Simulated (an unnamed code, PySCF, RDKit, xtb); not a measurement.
# C2H5MgSi+: from the formula to a structure, part 3 of 3

Task: start from the formula C2H5MgSi+ (charge +1), draw up candidate structures, narrow them down in stages, and characterise the one that lies lowest at 298.15 K.

xtb, the unnamed code and PySCF; isolated molecules.

## Step 15: Electronic excitations (TD-CAM-B3LYP/def2-SVPD)

An in-house driver calls PySCF's response routines at TD-CAM-B3LYP/def2-SVPD; it has no typed input.

Log:

```text
coarse grid: 8520 points
cycle   1  E = -568.1341416496  dE =  3.953e-01  |g| = 2.592e-01  |ddm| = 3.547e+00
cycle   2  E = -568.1514661426  dE = -1.732e-02  |g| = 1.922e-01  |ddm| = 9.609e-01
cycle   3  E = -568.1633667677  dE = -1.190e-02  |g| = 3.270e-02  |ddm| = 3.625e-01
cycle   4  E = -568.1636648797  dE = -2.981e-04  |g| = 1.452e-02  |ddm| = 8.173e-02
cycle   5  E = -568.1637224109  dE = -5.753e-05  |g| = 4.220e-03  |ddm| = 2.581e-02
cycle   6  E = -568.1637273901  dE = -4.979e-06  |g| = 1.498e-03  |ddm| = 7.725e-03
final grid: 72736 points
cycle   7  E = -568.2344762680  dE = -8.711e-06  |g| = 2.924e-03  |ddm| = 3.309e-02
cycle   8  E = -568.2344759937  dE =  2.743e-07  |g| = 3.187e-03  |ddm| = 8.391e-03
cycle   9  E = -568.2344788194  dE = -2.826e-06  |g| = 3.232e-04  |ddm| = 3.835e-03
cycle  10  E = -568.2344788455  dE = -2.612e-08  |g| = 7.065e-05  |ddm| = 4.344e-04
cycle  11  E = -568.2344788477  dE = -2.132e-09  |g| = 1.710e-05  |ddm| = 1.723e-04
cycle  12  E = -568.2344788478  dE = -1.453e-10  |g| = 4.719e-06  |ddm| = 5.106e-05
converged SCF energy = -568.2344788478

Static polarisability (au): isotropic 100.248, principal 69.427 80.116 151.200

Singlet excitations
state   eV       nm        f      main configurations
  1   3.6556    339.2   0.53892   H->L 0.97
  2   4.9027    252.9   0.15183   H-1->L 0.76, H-2->L 0.15
  3   5.1660    240.0   0.20065   H->L+1 0.82, H-2->L 0.13
  4   5.2175    237.6   0.12723   H-2->L 0.58, H-1->L 0.15, H->L+2 0.12
  5   5.2693    235.3   0.23237   H->L+2 0.82, H-2->L 0.10
  6   5.8335    212.5   0.00795   H-3->L 0.97
  7   6.6712    185.8   0.13710   H->L+3 0.87
  8   6.8618    180.7   0.08945   H-1->L+1 0.74, H->L+4 0.14

Triplet excitations (Tamm-Dancoff, eV): 1.7708 3.7192 4.0545
```

The roots found:

```
excited state  energy (eV)  strength
            1        3.656    0.5389
            2        4.903    0.1518
            3        5.166    0.2006
            4        5.218    0.1272
            5        5.269    0.2324
            6        5.833    0.0080
            7        6.671    0.1371
            8        6.862    0.0895
```

## Step 16: NMR shieldings (GIAO PBE0/pcSseg-1)

An in-house driver calls PySCF's response routines at GIAO PBE0/pcSseg-1; it has no typed input.

Log:

```text
coarse grid: 8520 points
cycle   1  E = -568.0802256965  dE =  3.785e-01  |g| = 3.075e-01  |ddm| = 2.762e+00
cycle   2  E = -568.0378955075  dE =  4.233e-02  |g| = 4.646e-01  |ddm| = 1.374e+00
cycle   3  E = -568.1174043432  dE = -7.951e-02  |g| = 4.835e-02  |ddm| = 7.535e-01
cycle   4  E = -568.1180609971  dE = -6.567e-04  |g| = 2.081e-02  |ddm| = 7.217e-02
cycle   5  E = -568.1181377106  dE = -7.671e-05  |g| = 1.074e-02  |ddm| = 2.362e-02
cycle   6  E = -568.1181686724  dE = -3.096e-05  |g| = 1.530e-03  |ddm| = 1.012e-02
cycle   7  E = -568.1181694002  dE = -7.278e-07  |g| = 6.887e-04  |ddm| = 3.659e-03
final grid: 72736 points
cycle   8  E = -568.1427292255  dE = -8.765e-06  |g| = 5.161e-03  |ddm| = 1.292e-02
cycle   9  E = -568.1427246743  dE =  4.551e-06  |g| = 6.294e-03  |ddm| = 1.075e-02
cycle  10  E = -568.1427361875  dE = -1.151e-05  |g| = 4.489e-04  |ddm| = 6.830e-03
cycle  11  E = -568.1427362285  dE = -4.097e-08  |g| = 2.203e-04  |ddm| = 6.188e-04
cycle  12  E = -568.1427362408  dE = -1.232e-08  |g| = 3.570e-05  |ddm| = 1.809e-04
cycle  13  E = -568.1427362411  dE = -3.424e-10  |g| = 1.393e-05  |ddm| = 5.987e-05
converged SCF energy = -568.1427362411

GIAO shielding tensors (ppm)
atom      isotropic    diamagn.    paramagn.     s11        s22        s33       span
  0 C       52.448     259.325    -206.877    -57.889     42.075    173.157    231.046
  1 C       20.531     254.812    -234.280   -112.305     11.683    162.216    274.521
  2 Mg     669.435     705.226     -35.792    652.192    653.835    702.276     50.084
  3 Si     368.555     877.622    -509.067    311.752    372.908    421.005    109.253
  4 H       24.650      33.220      -8.570     23.275     23.720     26.955      3.680
  5 H       23.925      31.071      -7.146     20.531     23.544     27.700      7.168
  6 H       23.962      29.478      -5.516     19.402     24.146     28.338      8.936
  7 H       25.609      25.286       0.323     22.833     24.324     29.672      6.839
  8 H       25.512      25.200       0.311     22.600     23.761     30.174      7.573
```

Isotropic shieldings (absolute, not shifts):

```
atoms  shielding (ppm)
   C1             52.4
   C2             20.5
  Mg3            669.4
  Si4            368.6
   H5            24.65
   H6            23.93
   H7            23.96
   H8            25.61
   H9            25.51
```

## Step 17: One electron fewer at the same geometry (PBE0/def2-TZVPD)

Input file input.yaml:

```yaml
crystal:
  periodic: [false, false, false]
  atoms:
    - {symbol: C, position_ang: [-1.304474, 0.295224, 0.709612]}
    - {symbol: C, position_ang: [-0.873869, -0.946659, 0.987684]}
    - {symbol: Mg, position_ang: [-3.625979, 2.028426, 2.913791]}
    - {symbol: Si, position_ang: [-3.097396, 0.721276, 0.656763]}
    - {symbol: H, position_ang: [-0.572818, 1.077140, 0.471073]}
    - {symbol: H, position_ang: [0.192045, -1.197834, 0.967662]}
    - {symbol: H, position_ang: [-1.558961, -1.767208, 1.229084]}
    - {symbol: H, position_ang: [-4.017118, -0.445101, 0.758022]}
    - {symbol: H, position_ang: [-3.509569, 1.736571, -0.350091]}
basis:
  gaussian: {orbitals: def2-TZVPD}
total_charge: 2
hamiltonian: {xc: {name: PBE0}}
magnetization: {spin_polarized: true, initial_magnetization: 1}
```

Launch:

```bash
$ dft run input.yaml --threads 2 --pin off --max-ram 4350MiB --events-out events.jsonl --progress --plain --runs-dir runs
```

Log (excerpt; [...] marks lines left out):

```text
Warning: RAYON_NUM_THREADS=2 ignored (pool sized by the plan → 2); use --threads N
[... 2 set-up lines as earlier in the session ...]
[...]
1207 factors; their error is unknown
[...]
mean field -15448.76384404 eV, -567.7315997204 hartree, gradient 7.2e-5 eV, S^2 0.762611; 0 other end points of the search recorded, 0 dependent functions left out
reference -15448.76389384 eV, -567.7316015502 hartree; 21, 20 occupied and 176, 177 virtual orbitals, 1207 factors
Total energy: -15448.76389384 eV, -567.7316015502 hartree
```

Wall time 8.1 s (2 threads of Arm Neoverse V2, shared host); peak memory 0.55 GiB.

Difference from the parent: 13.06 eV.

## Step 18: One electron more at the same geometry (PBE0/def2-TZVPD)

input.yaml: that of step 17 with these lines changed.

```diff
@@ -13,5 +13,10 @@
 basis:
-  gaussian: {orbitals: def2-TZVPD}
-total_charge: 2
-hamiltonian: {xc: {name: PBE0}}
-magnetization: {spin_polarized: true, initial_magnetization: 1}
+  gaussian:
+    orbitals: def2-TZVPD
+scf:
+  lower_state_search: "off"
+magnetization:
+  spin_polarized: true
+  initial_magnetization: 1
+hamiltonian:
+  xc: {name: PBE0}
```

Launch:

```bash
$ dft run input.yaml --threads 2 --pin off --max-ram 4350MiB --events-out events.jsonl --progress --plain --runs-dir runs
```

Log (excerpt; [...] marks lines left out):

```text
Warning: RAYON_NUM_THREADS=2 ignored (pool sized by the plan → 2); use --threads N
[... 2 set-up lines as earlier in the session ...]
[...]
1207 factors; their error is unknown
[...]
mean field -15467.87991344 eV, -568.4341023135 hartree, gradient 3.1e-6 eV, S^2 0.758757; 0 other end points of the search recorded, 0 dependent functions left out
reference -15467.87995689 eV, -568.4341039102 hartree; 22, 21 occupied and 175, 176 virtual orbitals, 1207 factors
Total energy: -15467.87995689 eV, -568.4341039102 hartree
Checks for a lower state left out: stability, starts, cluster_reference, orbital_swaps, neighbouring_geometries, increment
```

It took 6 s on 2 threads of Arm Neoverse V2, shared host.

Parent less the species with the added electron: 6.05 eV.

## Step 19: The triplet at the same geometry (PBE0/def2-TZVPD)

input.yaml: that of step 18 with these lines changed.

```diff
@@ -13,10 +13,5 @@
 basis:
-  gaussian:
-    orbitals: def2-TZVPD
-scf:
-  lower_state_search: "off"
-magnetization:
-  spin_polarized: true
-  initial_magnetization: 1
-hamiltonian:
-  xc: {name: PBE0}
+  gaussian: {orbitals: def2-TZVPD}
+magnetization: {spin_polarized: true, initial_magnetization: 2}
+total_charge: 1
+hamiltonian: {xc: {name: PBE0}}
```

Launch:

```bash
$ dft run input.yaml --threads 2 --pin off --max-ram 4350MiB --events-out events.jsonl --progress --plain --runs-dir runs
```

Log (excerpt; [...] marks lines left out):

```text
Warning: RAYON_NUM_THREADS=2 ignored (pool sized by the plan → 2); use --threads N
[... 2 set-up lines as earlier in the session ...]
[...]
1207 factors; their error is unknown
[...]
mean field -15460.04926644 eV, -568.1463313440 hartree, gradient 5.1e-5 eV, S^2 2.013894; 0 other end points of the search recorded, 0 dependent functions left out
reference -15460.04931166 eV, -568.1463330055 hartree; 22, 20 occupied and 175, 177 virtual orbitals, 1207 factors
Total energy: -15460.04931166 eV, -568.1463330055 hartree
```

It took 9.6 s on 2 threads of Arm Neoverse V2, shared host; peak memory 0.56 GiB.

It lies 1.78 eV above the singlet.

## Step 20: Stability of the closed-shell solution (PBE0/def2-SVP)

Input file start.xyz:

```xyz
9

C     -1.304474     0.295224     0.709612
C     -0.873869    -0.946659     0.987684
Mg    -3.625979     2.028426     2.913791
Si    -3.097396     0.721276     0.656763
H     -0.572818     1.077140     0.471073
H      0.192045    -1.197834     0.967662
H     -1.558961    -1.767208     1.229084
H     -4.017118    -0.445101     0.758022
H     -3.509569     1.736571    -0.350091
```

Input file run.py:

```python
from pyscf import gto, dft

molecule = gto.M(
    atom='start.xyz',
    spin=0,
    charge=1,
    verbose=3,
    max_memory=3100,
    basis='def2-svp',
)

mf = dft.RKS(molecule, xc='pbe0')
mf = mf.density_fit(auxbasis='def2-universal-jkfit')
mf.grids.level = 3
mf.max_cycle = 100
mf.kernel()
if not mf.converged:
    mf = mf.newton().run(mf.mo_coeff, mf.mo_occ)

etot = mf.e_tot
print('E(%s) = %.9f' % ('PBE0', etot))
mo_i, mo_e, stable_i, stable_e = mf.stability(internal=True, external=True, return_status=True)
print('stable: internal', stable_i, 'external', stable_e)
```

Launch:

```bash
$ OMP_NUM_THREADS=2 python run.py
```

Log:

```text
converged SCF energy = -567.953922890526
E(PBE0) = -567.953922891
<class 'pyscf.df.df_jk.DFRKS'> wavefunction is stable in the internal stability analysis
<class 'pyscf.df.df_jk.DFRKS'> wavefunction is stable in the real -> complex stability analysis
<class 'pyscf.df.df_jk.DFRKS'> wavefunction is stable in the RHF/RKS -> UHF/UKS stability analysis
stable: internal True external True
```

## Step 21: Outcome

The summary covers parts 1 to 3.

| quantity | value |
| --- | --- |
| lowest structure found | [CH2][CH][SiH2][Mg] ‡, singlet, C1 |
| next finalist | C[Si+]1[CH2][Mg]1, singlet, 9.7 kcal/mol higher in G |
| share at equilibrium, among the finalists | 100.0 % |
| funnel | 98 starts, 59 minima at GFN2-xTB, 20 screening runs, 6 relaxed, 3 ranked |
| harmonic wavenumbers, lowest and highest (PBE0-D3(BJ)/def2-SVP) | 80 and 3257 cm⁻¹ |
| rotational constants, same geometry | 0.2913, 0.07271, 0.06354 cm⁻¹ |
| HOMO energy (PBE0/def2-TZVPD) | -11.30 eV |
| LUMO energy (PBE0/def2-TZVPD) | -7.62 eV |
| HOMO–LUMO gap (PBE0/def2-TZVPD) | 3.68 eV |
| lowest excitation (TD-CAM-B3LYP/def2-SVPD) | 3.66 eV (f = 0.539) |
| lowest triplet excitation, same level, Tamm-Dancoff | 1.77 eV |
| vertical ionisation energy | 13.06 eV |
| vertical recombination energy (electron added) | 6.05 eV |
| vertical triplet less singlet | +1.78 eV |

`[CH2][CH][SiH2][Mg]` ‡ comes out lowest. Among the finalists first place is clear (9.7 kcal/mol); structures outside the list aren't covered. GFN2-xTB, HF/STO-3G, r2SCAN-D4/def2-SVP, PBE0-D3(BJ)/def2-SVP, HF/def2-TZVP and MP2/def2-TZVP already put its bonding pattern lowest among the structures in one piece. 19 minima inside the window were never screened. The search is not exhaustive (a finite list of starts, one conformer a finalist), so a lower isomer can't be ruled out. Patterns outside the rules of the enumeration were met only by chance. Bonds to the alkali or alkaline-earth atom are largely ionic, and its place along soft bends is ill-defined.

‡ marks the bonded skeleton alone, with all bonds drawn single: no Lewis structure was assigned that passes a check against the bond lengths.
